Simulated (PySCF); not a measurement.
# C2H9NSi: NMR shifts, electronic excitations and K edges in gas and solvents, part 2 of 2

PySCF 2.14.0. Atoms count from 0.

## (6) TDDFT and polarisability: PBE0/def2-SVPD in benzene

Job settings and geometry (Å):

```
{"job": {"kind": "uv", "xc": "PBE0", "basis": "def2-SVPD", "solvent": "benzene", "nstates": 6, "ntriplets": 0}, "charge": 0, "multiplicity": 1}
C     -0.215433     1.346858     0.577744
N      0.103226     0.060790     0.012117
C     -1.042337    -0.776983    -0.234519
Si     1.691706    -0.619097     0.174580
H     -0.925083     1.894216    -0.070443
H     -0.678348     1.278775     1.584103
H      0.689637     1.966821     0.669625
H     -1.765259    -0.265651    -0.897260
H     -0.741522    -1.710149    -0.735076
H     -1.587769    -1.054289     0.691388
H      1.996816    -1.245957     1.508430
H      1.844491    -1.686342    -0.860359
H      2.686256     0.476409    -0.036266
```

Method: TDDFT PBE0/def2-SVPD, vertical, IEF-PCM benzene (non-equilibrium linear response), core orbitals frozen in the response.

What it wrote:

```text
coarse grid: 10440 points
cycle   1  E = -425.3272017558  dE =  4.934e-02  |g| = 2.854e-01  |ddm| = 4.252e+00
cycle   2  E = -425.3123024093  dE =  1.490e-02  |g| = 3.864e-01  |ddm| = 8.925e-01
cycle   3  E = -425.3479233026  dE = -3.562e-02  |g| = 4.817e-02  |ddm| = 4.791e-01
cycle   4  E = -425.3483413079  dE = -4.180e-04  |g| = 1.886e-02  |ddm| = 6.259e-02
cycle   5  E = -425.3484211059  dE = -7.980e-05  |g| = 3.295e-03  |ddm| = 2.323e-02
cycle   6  E = -425.3484235394  dE = -2.434e-06  |g| = 3.683e-04  |ddm| = 6.625e-03
final grid: 93688 points
cycle   7  E = -425.3996910860  dE = -1.715e-05  |g| = 6.213e-03  |ddm| = 5.826e-02
cycle   8  E = -425.3996844853  dE =  6.601e-06  |g| = 8.094e-03  |ddm| = 1.680e-02
cycle   9  E = -425.3997009590  dE = -1.647e-05  |g| = 9.726e-04  |ddm| = 9.025e-03
cycle  10  E = -425.3997011576  dE = -1.986e-07  |g| = 1.069e-04  |ddm| = 1.012e-03
cycle  11  E = -425.3997011602  dE = -2.593e-09  |g| = 2.353e-05  |ddm| = 2.100e-04
cycle  12  E = -425.3997011604  dE = -1.558e-10  |g| = 5.220e-06  |ddm| = 6.824e-05
converged SCF energy = -425.3997011604

Static polarisability (au): isotropic 72.188, principal 64.503 72.648 79.414

Singlet excitations
state   eV       nm        f      main configurations
  1   5.4299    228.3   0.00997   H->L 0.96
  2   6.1095    202.9   0.05538   H->L+1 0.95
  3   6.3425    195.5   0.00160   H->L+2 0.97
  4   6.7572    183.5   0.01286   H->L+3 0.97
  5   6.8986    179.7   0.04641   H->L+4 0.98
  6   7.0352    176.2   0.00000   H->L+5 0.98
```

It took 14 s on 1 thread, shared host.

This run: HOMO -6.30 eV, LUMO 0.47 eV; lowest singlet 5.43 eV.

## (7) Ultraviolet spectrum: PBE0/def2-SVPD in chloroform

The job, as its differences from that of step 6:

```diff
@@ -1,2 +1,2 @@
-{"job": {"kind": "uv", "xc": "PBE0", "basis": "def2-SVPD", "solvent": "benzene", "nstates": 6, "ntriplets": 0}, "charge": 0, "multiplicity": 1}
+{"job": {"kind": "uv", "xc": "PBE0", "basis": "def2-SVPD", "solvent": "chloroform", "nstates": 6, "ntriplets": 0}, "charge": 0, "multiplicity": 1}
 C     -0.215433     1.346858     0.577744
```

Level: TDDFT PBE0/def2-SVPD, vertical, IEF-PCM chloroform (non-equilibrium linear response), core orbitals frozen in the response.

What it wrote:

```text
coarse grid: 10440 points
cycle   1  E = -425.3279748912  dE =  4.867e-02  |g| = 2.835e-01  |ddm| = 4.252e+00
cycle   2  E = -425.3139895833  dE =  1.399e-02  |g| = 3.803e-01  |ddm| = 9.080e-01
cycle   3  E = -425.3484096596  dE = -3.442e-02  |g| = 4.753e-02  |ddm| = 4.800e-01
cycle   4  E = -425.3488141021  dE = -4.044e-04  |g| = 1.880e-02  |ddm| = 6.203e-02
cycle   5  E = -425.3488935212  dE = -7.942e-05  |g| = 3.158e-03  |ddm| = 2.322e-02
cycle   6  E = -425.3488957597  dE = -2.239e-06  |g| = 3.209e-04  |ddm| = 6.666e-03
final grid: 93688 points
cycle   7  E = -425.4001570209  dE = -1.728e-05  |g| = 6.171e-03  |ddm| = 5.821e-02
cycle   8  E = -425.4001508209  dE =  6.200e-06  |g| = 7.971e-03  |ddm| = 1.695e-02
cycle   9  E = -425.4001667838  dE = -1.596e-05  |g| = 9.547e-04  |ddm| = 9.021e-03
cycle  10  E = -425.4001669747  dE = -1.909e-07  |g| = 1.067e-04  |ddm| = 1.004e-03
cycle  11  E = -425.4001669773  dE = -2.606e-09  |g| = 2.315e-05  |ddm| = 2.132e-04
cycle  12  E = -425.4001669775  dE = -1.564e-10  |g| = 4.927e-06  |ddm| = 7.000e-05
converged SCF energy = -425.4001669775

Static polarisability (au): isotropic 78.094, principal 70.753 78.487 85.042

Singlet excitations
state   eV       nm        f      main configurations
  1   5.4320    228.2   0.00894   H->L 0.96
  2   6.1009    203.2   0.05340   H->L+1 0.95
  3   6.3422    195.5   0.00152   H->L+2 0.98
  4   6.7661    183.2   0.01787   H->L+3 0.97
  5   6.8879    180.0   0.04148   H->L+4 0.97
  6   7.0568    175.7   0.00000   H->L+5 0.98
```

Wall time 15 s (1 thread, shared host).

In short: HOMO -6.28 eV, LUMO 0.49 eV; lowest singlet 5.43 eV.

## (8) Core excitations: BHandHLYP/def2-SVPD+aug-pcX-1+pcseg-1

The job, as its differences from that of step 7:

```diff
@@ -1,2 +1,2 @@
-{"job": {"kind": "uv", "xc": "PBE0", "basis": "def2-SVPD", "solvent": "chloroform", "nstates": 6, "ntriplets": 0}, "charge": 0, "multiplicity": 1}
+{"job": {"kind": "xas", "xc": "BHandHLYP", "basis": {"default": "aug-pcX-1", "H": "pcseg-1", "Si": "def2-SVPD"}}, "charge": 0, "multiplicity": 1}
 C     -0.215433     1.346858     0.577744
```

With the program's defaults for keys left out, this is: core-valence-separated TDA BHandHLYP/aug-pcX-1 H:pcseg-1 Si:def2-SVPD, K edges, non-relativistic, gas phase.

What it wrote:

```text
coarse grid: 10440 points
cycle   1  E = -425.6064295115  dE =  1.151e-01  |g| = 2.666e-01  |ddm| = 3.433e+00
cycle   2  E = -425.6149641088  dE = -8.535e-03  |g| = 2.182e-01  |ddm| = 5.037e-01
cycle   3  E = -425.6246150170  dE = -9.651e-03  |g| = 5.970e-02  |ddm| = 2.310e-01
cycle   4  E = -425.6253427868  dE = -7.278e-04  |g| = 7.793e-03  |ddm| = 5.208e-02
cycle   5  E = -425.6253567646  dE = -1.398e-05  |g| = 2.513e-03  |ddm| = 1.254e-02
cycle   6  E = -425.6253581577  dE = -1.393e-06  |g| = 4.314e-04  |ddm| = 2.178e-03
final grid: 93688 points
cycle   7  E = -425.6705685109  dE = -3.508e-05  |g| = 2.553e-03  |ddm| = 3.530e-02
cycle   8  E = -425.6705687836  dE = -2.727e-07  |g| = 2.201e-03  |ddm| = 5.389e-03
cycle   9  E = -425.6705699395  dE = -1.156e-06  |g| = 3.346e-04  |ddm| = 2.014e-03
cycle  10  E = -425.6705699578  dE = -1.833e-08  |g| = 1.582e-04  |ddm| = 4.124e-04
cycle  11  E = -425.6705699627  dE = -4.837e-09  |g| = 1.348e-05  |ddm| = 1.219e-04
cycle  12  E = -425.6705699627  dE = -6.889e-11  |g| = 4.025e-06  |ddm| = 3.298e-05
converged SCF energy = -425.6705699627

C K edge
   eV          f      from atoms
  286.186   0.01807   C2 C0
  286.188   0.00654   C0 C2
  286.883   0.02309   C2 C0
  286.886   0.03926   C0 C2
  287.026   0.00439   C2 C0
  287.029   0.06523   C0 C2
  287.119   0.00337   C2 C0
  287.119   0.01961   C0 C2
  287.883   0.00097   C2 C0
  287.883   0.00370   C0 C2
  288.168   0.00876   C2
  288.169   0.00314   C0

N K edge
   eV          f      from atoms
  399.893   0.01131   N1
  400.684   0.00243   N1
  400.853   0.00800   N1
  401.061   0.00714   N1
  401.437   0.00959   N1
  401.486   0.00209   N1
  401.609   0.00534   N1
  401.705   0.00788   N1
```

Run time: 12 s. Hardware: 1 thread, shared host.

## (9) Comparing the runs: NMR shifts

Shifts (ppm), means over like atoms, with basis size and wall time:

```tsv
run	C0	H10	H4	N1	Si3	functions	time
PBE0/pcSseg-1 in benzene	40.9	4.57	2.49	8.2	-42.4	120	12 s
PBE0/pcSseg-1 in chloroform	41.1	4.55	2.50	8.9	-42.6	120	10 s
```

The continuum's effect on the ground state:

```tsv
solvent	ε	polarisation energy (Eh)	μ (D)
benzene	2.27	-0.0008	1.07
chloroform	4.71	-0.0014	1.13
```

## (10) Comparing the runs: electronic excitations

Excitations and ground-state properties, with basis size and wall time:

```tsv
run	lowest singlet (eV)	brightest (eV)	f	gap (eV)	α (Å³)	μ (D)	functions	time
PBE0/def2-SVPD	5.45	6.16	0.043	6.76	9.42	0.91	156	16 s
PBE0/def2-SVPD in benzene	5.43	6.11	0.055	6.77	10.70	1.03	156	14 s
PBE0/def2-SVPD in chloroform	5.43	6.10	0.053	6.77	11.57	1.10	156	15 s
```

The continuum's effect on the ground state:

```tsv
solvent	ε	polarisation energy (Eh)	μ (D)
benzene	2.27	-0.0008	1.03
chloroform	4.71	-0.0013	1.10
```

## (11) Outcome

The summary covers parts 1 to 2.

```
                                                                        quantity                                                  value
                                                                     point group                                                     Cs
                                            rotational constants (main isotopes)                                   8.41, 4.41, 3.12 GHz
13C shifts against TMS (PBE0/pcSseg-1, benzene, means over atoms taken as alike)                                               40.9 ppm
 1H shifts against TMS (PBE0/pcSseg-1, benzene, means over atoms taken as alike)                                         4.57, 2.49 ppm
                                 15N shifts against NH3 (PBE0/pcSseg-1, benzene)                                                8.2 ppm
                                29Si shifts against TMS (PBE0/pcSseg-1, benzene)                                              -42.4 ppm
                                                 lowest singlet (PBE0/def2-SVPD)                            5.45 eV (228 nm), f = 0.009
                                        brightest single state of those computed                            state 2, 6.16 eV, f = 0.043
                                                                        C K edge  first line 286.19 eV, strongest 287.03 eV (f = 0.065)
                                                                        N K edge  first line 399.89 eV, strongest 399.89 eV (f = 0.011)
                                                        range of the shift of N1                                         8.2 to 8.9 ppm
                                                     range of the lowest singlet                                        5.43 to 5.45 eV
```

**Reading.** Over 4 steps the energy fell by 0.076 eV; of the close pairs, Si3–H12 changed most, 1.462 to 1.495 Å. At PBE0/pcSseg-1: The largest span, 151 ppm, is at Si3, where the paramagnetic term is -486 ppm. The lowest singlet, at 5.45 eV, is HOMO→LUMO 0.96 and is weak; of the 6 states computed, the strongest absorption comes from state 2 at 6.16 eV. At the C edge the strongest single line lifts a 1s electron of C0 and C2 into several orbitals, led by LUMO+3 (weight 0.41), 0.8 eV above the first line. At the N edge the strongest single line lifts a 1s electron of N1 into several orbitals, led by LUMO+2 (weight 0.57), and it is the first line. Absolute edge energies from this method are off by several eV; spacings are better. Across the 2 runs the shift of N1 moves most, between 8.2 (PBE0/pcSseg-1 in benzene) and 8.9 ppm (PBE0/pcSseg-1 in chloroform). Most of that comes from the computed reference, not from the atom's own shielding. The continuum holds electrostatics alone: no hydrogen bonds to the solvent, and the gas-phase geometry is kept. The lowest singlet runs from 5.43 eV (PBE0/def2-SVPD in benzene) to 5.45 eV (PBE0/def2-SVPD), while the orbital gap spans 6.76 to 6.77 eV. The lowest state need not be the same one in every run.
